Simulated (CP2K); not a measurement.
**UBLYP-D3(BJ)/DZVP-MOLOPT-PBE0-GTH (core potential, ngrids 4) run of C8H20O4W (SMILES CC[O][W]([O]CC)([O]CC)[O]CC)**

Aim: the vertical ionisation energy of C8H20O4W at UBLYP-D3(BJ)/DZVP-MOLOPT-PBE0-GTH (core potential, ngrids 4), from 2 runs. 

The calculation is run with CP2K 2026.2.

1 further run of the same task is left out (it didn't finish).

### 1 The system as given

C8H20O4W: 33 atoms, total charge 0, spin state triplet. SMILES: `CC[O][W]([O]CC)([O]CC)[O]CC`. Geometry: a GFN2-xTB relaxation, a rough one for these elements and not checked as a minimum. This is one conformer, not always the lowest.

Some bond lengths: W1–O2 1.788 Å, O2–C3 1.384 Å, C3–C4 1.531 Å, W1–O10 2.042 Å, O10–C11 1.384 Å, C11–C12 1.542 Å, W1–O18 1.779 Å, O18–C19 1.380 Å, C19–C20 1.532 Å, W1–O26 2.000 Å, O26–C27 1.386 Å, C27–C28 1.533 Å, C3–H5 1.105 Å, C3–H6 1.104 Å, C4–H7 1.087 Å, C4–H8 1.094 Å. Some angles: W1–O2–C3 150.5°, O2–W1–O10 89.3°, O2–W1–O18 178.0°, O2–W1–O26 89.0°, O10–W1–O18 90.4°, O10–W1–O26 174.5°, O18–W1–O26 91.5°, O2–C3–C4 108.3°, W1–O10–C11 118.4°, O10–C11–C12 113.0°.

### 2 Energy and forces at UBLYP-D3(BJ)/DZVP-MOLOPT-PBE0-GTH (core potential, ngrids 4)

Input file molecule.xyz:

```xyz
33

W     -0.009780    -0.118030    -0.143890
O     -1.019440     1.357310    -0.119220
C     -1.252740     2.650280     0.314930
C     -0.683910     2.791800     1.729200
H     -2.335940     2.867570     0.304440
H     -0.748170     3.359100    -0.364600
H     -0.756460     3.816530     2.085140
H      0.364000     2.480540     1.698160
H     -1.231090     2.132270     2.404560
O      1.643530     1.037730     0.170060
C      2.542840     1.197860    -0.870060
C      1.920470     0.920820    -2.253920
H      3.410750     0.523470    -0.729180
H      2.927580     2.235180    -0.857940
H      2.631970     1.146670    -3.048570
H      1.034890     1.559200    -2.381630
H      1.628360    -0.142240    -2.330240
O      0.995210    -1.585760    -0.105940
C      1.958930    -2.476330     0.321190
C      2.355760    -2.098990     1.751660
H      2.838260    -2.418540    -0.344390
H      1.562340    -3.506570     0.286710
H      3.159730    -2.730650     2.121020
H      1.482680    -2.201720     2.399320
H      2.673320    -1.053940     1.756430
O     -1.633390    -1.180110    -0.630300
C     -2.897340    -1.057420    -0.074090
C     -3.933090    -1.876600    -0.853530
H     -3.208020     0.008880    -0.075190
H     -2.885980    -1.407900     0.978070
H     -4.917920    -1.770110    -0.405310
H     -3.647930    -2.925440    -0.848110
H     -3.969440    -1.534850    -1.884780
```

Input file mol.inp:

```
&GLOBAL
   PROJECT mol
   RUN_TYPE ENERGY_FORCE
   PRINT_LEVEL MEDIUM
&END

&FORCE_EVAL
   METHOD QS
   &DFT
      BASIS_SET_FILE_NAME BASIS_MOLOPT_UZH
      POTENTIAL_FILE_NAME POTENTIAL_UZH
      MULTIPLICITY 3
      UKS T
      ! Quickstep
      &QS
         METHOD GAPW
         EPS_DEFAULT 1.0E-10
      &END
      &MGRID
         CUTOFF 250
         REL_CUTOFF 40
         NGRIDS 4
      &END
      ! cluster boundary conditions
      &POISSON
         PERIODIC NONE
         POISSON_SOLVER WAVELET
      &END
      ! SCF settings
      &SCF
         SCF_GUESS ATOMIC
         EPS_SCF 1.0E-07
         MAX_SCF 40
         &OT
            MINIMIZER CG
            PRECONDITIONER FULL_SINGLE_INVERSE
         &END
         &OUTER_SCF
            EPS_SCF 1.0E-07
            MAX_SCF 10
         &END
      &END
      ! functional
      &XC
         &XC_FUNCTIONAL BLYP
         &END
         &VDW_POTENTIAL
            POTENTIAL_TYPE PAIR_POTENTIAL
            &PAIR_POTENTIAL
               TYPE DFTD3(BJ)
               PARAMETER_FILE_NAME dftd3.dat
               REFERENCE_FUNCTIONAL BLYP
               R_CUTOFF 15
            &END
         &END
      &END
      ! extra output
      &PRINT
         &MOMENTS
            PERIODIC F
            REFERENCE COM
            MAX_MOMENT 1
         &END
         &MO_CUBES
            NLUMO 3
            NHOMO -1
            WRITE_CUBE F
         &END
         &HIRSHFELD OFF
         &END
      &END
   &END
   ! structure
   &SUBSYS
      &CELL
         ABC 15.3 15.3 15.3
         PERIODIC NONE
      &END
      &TOPOLOGY
         COORD_FILE_NAME molecule.xyz
         COORD_FILE_FORMAT XYZ
         &CENTER_COORDINATES
         &END
      &END
      &KIND W
         BASIS_SET DZVP-MOLOPT-PBE0-GTH-q14
         POTENTIAL GTH-PBE0-q14
      &END
      &KIND O
         BASIS_SET DZVP-MOLOPT-PBE0-GTH-q6
         POTENTIAL GTH-PBE0-q6
      &END
      &KIND C
         BASIS_SET DZVP-MOLOPT-PBE0-GTH-q4
         POTENTIAL GTH-PBE0-q4
      &END
      &KIND H
         BASIS_SET DZVP-MOLOPT-PBE0-GTH-q1
         POTENTIAL GTH-PBE0-q1
      &END
   &END
   &PRINT
      &FORCES ON
      &END
   &END
&END
```

On the command line:

```sh
$ OMP_NUM_THREADS=4 cp2k.psmp mol.inp > mol.out
```

Log:

```text
CP2K| version string:                                       CP2K version 2026.2
[...]
 GLOBAL| Method name                                                        CP2K
[...]
 GLOBAL| Run type                                                   ENERGY_FORCE
[...]
 DFT| Spin unrestricted (spin-polarized) Kohn-Sham calculation               UKS
 DFT| Multiplicity                                                             3
[...]
 DFT| Charge                                                                   0
[...]
 FUNCTIONAL| BECKE88:
 FUNCTIONAL| LYP:
[...]
 QS| Method:                                                                GAPW
[...]
 QS| Density cutoff [a.u.]:                                                125.0
[...]
 QS| Relative density cutoff [a.u.]:                                        20.0
[...]
                             - Atoms:                                         33
[...]
                             - Spherical basis functions:                    282
[...]
 Number of electrons:                                                         46
[...]
     1 OT CG       0.80E-01    2.7     0.04171045      -179.9001995162 -1.80E+02
[...]
    38 OT CG       0.34E-01    2.4     0.00000009      -189.3671376683 -5.51E-12
  *** SCF run converged in    38 steps ***
[...]
  Overlap energy of the core charge distribution:               0.00000667242848
  Self energy of the core charge distribution:               -401.33076002341369
  Core Hamiltonian energy:                                    114.02102167929274
  Hartree energy:                                             202.49338616164721
  Exchange-correlation energy:                                -41.76664022772889
  Dispersion energy:                                           -0.06869392018047
[...]
                     Mulliken Population Analysis
 #  Atom  Element  Kind  Atomic population (alpha,beta) Net charge  Spin moment
       1     W        1         7.558552     5.610316     0.831133     1.948236
       2     O        2         3.106346     3.138497    -0.244843    -0.032152
       3     C        3         1.958770     1.957135     0.084094     0.001635
       4     C        3         2.087140     2.090483    -0.177622    -0.003343
       5     H        4         0.480018     0.480128     0.039854    -0.000110
       6     H        4         0.477005     0.478754     0.044240    -0.001749
       7     H        4         0.476384     0.475387     0.048228     0.000997
       8     H        4         0.463135     0.462509     0.074357     0.000626
       9     H        4         0.474500     0.473523     0.051977     0.000977
      10     O        2         3.237761     3.228451    -0.466212     0.009311
      11     C        3         1.971608     1.958865     0.069527     0.012743
      12     C        3         2.097159     2.090845    -0.188003     0.006314
[...]
  Dipole moment [Debye]
    X=  0.9746974E+00 Y=  0.5043625E+00 Z=  0.7928274E+00  Total=      1.3538803
[...]
 HOMO - LUMO gap [eV] :    2.180820
 ENERGY| Total FORCE_EVAL ( QS ) energy [hartree]           -189.367137668259289
 FORCES| Atomic forces [hartree/bohr]
 FORCES|   Atom     x               y               z               |f|
 FORCES|      1 -7.05587232E-03 -4.01397004E-03 -1.24397581E-02   1.48541197E-02
 FORCES|      2 -3.27841272E-02  2.51667573E-02 -4.41164846E-03   4.15647364E-02
 FORCES|      3 -3.54912493E-03  3.13030312E-02  1.08779735E-02   3.33287617E-02
 FORCES|      4  9.44849961E-04 -2.05617672E-03 -2.85186760E-03   3.64057042E-03
 FORCES|      5  3.45731258E-03 -1.79646563E-03 -2.54473157E-03   4.65359622E-03
 FORCES|      6 -2.18819293E-03 -2.69244137E-03  1.86333545E-04   3.47449982E-03
 FORCES|      7 -7.65671988E-04  5.23103553E-03  2.49057855E-03   5.84405405E-03
 FORCES|      8  1.39304375E-03  1.72714544E-03  2.40980159E-03   3.27578174E-03
 FORCES|      9 -9.88551471E-04 -8.23650795E-04  3.61356189E-03   3.83581336E-03
 FORCES|     10 -2.94981817E-02 -1.11497423E-02  1.63461696E-02   3.55198077E-02
 FORCES|     11  2.18428809E-02  5.95191171E-03 -1.75364429E-02   2.86367514E-02
 FORCES|     12  2.31520105E-04 -2.98318852E-04  4.75830761E-03   4.77326796E-03
 FORCES|     13  1.24359234E-04  2.27520935E-03 -7.64025590E-04   2.40328481E-03
[...]
```

Run time: 5 min. Hardware: 4 threads of Arm Neoverse V2, shared host; peak memory 1.9 GiB.

### 3 The doublet cation at the same level

molecule.xyz is that of step 2.

Input file mol.inp:

```
&GLOBAL
 PROJECT_NAME mol
 RUN_TYPE ENERGY_FORCE
 PRINT_LEVEL MEDIUM
&END GLOBAL

&FORCE_EVAL
 METHOD Quickstep
 &DFT
  BASIS_SET_FILE_NAME BASIS_MOLOPT_UZH
  POTENTIAL_FILE_NAME POTENTIAL_UZH
  CHARGE 1
  MULTIPLICITY 2
  SPIN_POLARIZED T
  &QS
   METHOD GAPW
   EPS_DEFAULT 1.0E-10
  &END QS
  &MGRID
   CUTOFF 250
   REL_CUTOFF 40
   NGRIDS 4
  &END MGRID
  &POISSON
   PERIODIC NONE
   POISSON_SOLVER WAVELET
  &END POISSON
  &SCF
   SCF_GUESS ATOMIC
   EPS_SCF 1.0E-07
   MAX_SCF 30
   &OT
    MINIMIZER DIIS
    PRECONDITIONER FULL_SINGLE_INVERSE
   &END OT
   &OUTER_SCF
    EPS_SCF 1.0E-07
    MAX_SCF 5
   &END OUTER_SCF
  &END SCF
  &XC
   &XC_FUNCTIONAL BLYP
   &END XC_FUNCTIONAL
   &VDW_POTENTIAL
    POTENTIAL_TYPE PAIR_POTENTIAL
    &PAIR_POTENTIAL
     TYPE DFTD3(BJ)
     PARAMETER_FILE_NAME dftd3.dat
     REFERENCE_FUNCTIONAL BLYP
     R_CUTOFF 15
    &END PAIR_POTENTIAL
   &END VDW_POTENTIAL
  &END XC
  &PRINT
   &MOMENTS
    PERIODIC F
    REFERENCE COM
    MAX_MOMENT 1
   &END MOMENTS
   &MO_CUBES
    NLUMO 1
    NHOMO -1
    WRITE_CUBE F
   &END MO_CUBES
   &HIRSHFELD OFF
   &END HIRSHFELD
  &END PRINT
 &END DFT
 &SUBSYS
  &CELL
   ABC 15.3 15.3 15.3
   PERIODIC NONE
  &END CELL
  &TOPOLOGY
   COORD_FILE_NAME molecule.xyz
   COORD_FILE_FORMAT XYZ
   &CENTER_COORDINATES
   &END CENTER_COORDINATES
  &END TOPOLOGY
  &KIND W
   BASIS_SET DZVP-MOLOPT-PBE0-GTH-q14
   POTENTIAL GTH-PBE0-q14
  &END KIND
  &KIND O
   BASIS_SET DZVP-MOLOPT-PBE0-GTH-q6
   POTENTIAL GTH-PBE0-q6
  &END KIND
  &KIND C
   BASIS_SET DZVP-MOLOPT-PBE0-GTH-q4
   POTENTIAL GTH-PBE0-q4
  &END KIND
  &KIND H
   BASIS_SET DZVP-MOLOPT-PBE0-GTH-q1
   POTENTIAL GTH-PBE0-q1
  &END KIND
 &END SUBSYS
 &PRINT
  &FORCES ON
  &END FORCES
 &END PRINT
&END FORCE_EVAL
```

On the command line:

```sh
$ OMP_NUM_THREADS=4 cp2k.psmp mol.inp > mol.out
```

Log, cut to the lines that bear on the results:

```text
CP2K| version string:                                       CP2K version 2026.2
[...]
 GLOBAL| Method name                                                        CP2K
[...]
 GLOBAL| Run type                                                   ENERGY_FORCE
[...]
 DFT| Spin unrestricted (spin-polarized) Kohn-Sham calculation               UKS
 DFT| Multiplicity                                                             2
[...]
 DFT| Charge                                                                   1
[...]
 FUNCTIONAL| BECKE88:
 FUNCTIONAL| LYP:
[...]
 QS| Method:                                                                GAPW
[...]
 QS| Density cutoff [a.u.]:                                                125.0
[...]
 QS| Relative density cutoff [a.u.]:                                        20.0
[...]
                             - Atoms:                                         33
[...]
                             - Spherical basis functions:                    282
[...]
 Number of electrons:                                                         45
[...]
     1 OT DIIS     0.80E-01    2.7     0.04380181      -179.5386981678 -1.80E+02
[...]
    30 OT DIIS     0.80E-01    2.4     0.00000009      -189.1491656663 -1.29E-11
  *** SCF run converged in    30 steps ***
[...]
  Overlap energy of the core charge distribution:               0.00000667242848
  Self energy of the core charge distribution:               -401.33076002341369
  Core Hamiltonian energy:                                    113.42225298538608
  Hartree energy:                                             202.88464425177690
  Exchange-correlation energy:                                -41.36935701976331
  Dispersion energy:                                           -0.06869392018047
[...]
                     Mulliken Population Analysis
 #  Atom  Element  Kind  Atomic population (alpha,beta) Net charge  Spin moment
       1     W        1         7.015988     5.910988     1.073025     1.105000
       2     O        2         3.090589     3.111290    -0.201879    -0.020701
       3     C        3         1.939329     1.937967     0.122704     0.001362
       4     C        3         2.059488     2.063030    -0.122518    -0.003542
[...]
  Dipole moment [Debye]
    X=  0.5466521E+00 Y=  0.4695465E+00 Z=  0.6604600E+00  Total=      0.9775018
[...]
 HOMO - LUMO gap [eV] :    1.769554
 ENERGY| Total FORCE_EVAL ( QS ) energy [hartree]           -189.149165666326468
[...]
```

Wall time 3.7 min (4 threads of Arm Neoverse V2, shared host); peak memory 1.9 GiB.

### 4 What came out

At UBLYP-D3(BJ)/DZVP-MOLOPT-PBE0-GTH (core potential, ngrids 4):

| quantity | value |
| --- | --- |
| triplet C8H20O4W: total energy | -189.36714 Eh |
| triplet C8H20O4W: dipole moment | 1.35 D |
| triplet C8H20O4W: HOMO energy (highest over α and β) | -3.19 eV |
| triplet C8H20O4W: LUMO energy (lowest over α and β) | -2.90 eV |
| triplet C8H20O4W: dispersion energy | -180.36 kJ/mol |
| triplet C8H20O4W: ⟨S²⟩ | 2.006 |
| triplet C8H20O4W: largest force on an atom | 2.137 eV/Å |
| doublet cation: total energy | -189.14917 Eh |
| doublet cation: HOMO energy (highest over α and β) | -9.96 eV |
| doublet cation: LUMO energy (lowest over α and β) | -8.60 eV |
| doublet cation: dispersion energy | -180.36 kJ/mol |
| doublet cation: ⟨S²⟩ | 0.765 |
| doublet cation: largest force on an atom | 4.197 eV/Å |
| vertical ionisation energy (to the doublet cation) | 5.931 eV |

Removing an electron at fixed nuclei costs 5.93 eV (137 kcal/mol). The largest force (triplet C8H20O4W) is 2.14 eV/Å: the shape isn't a stationary point for this species at this level.
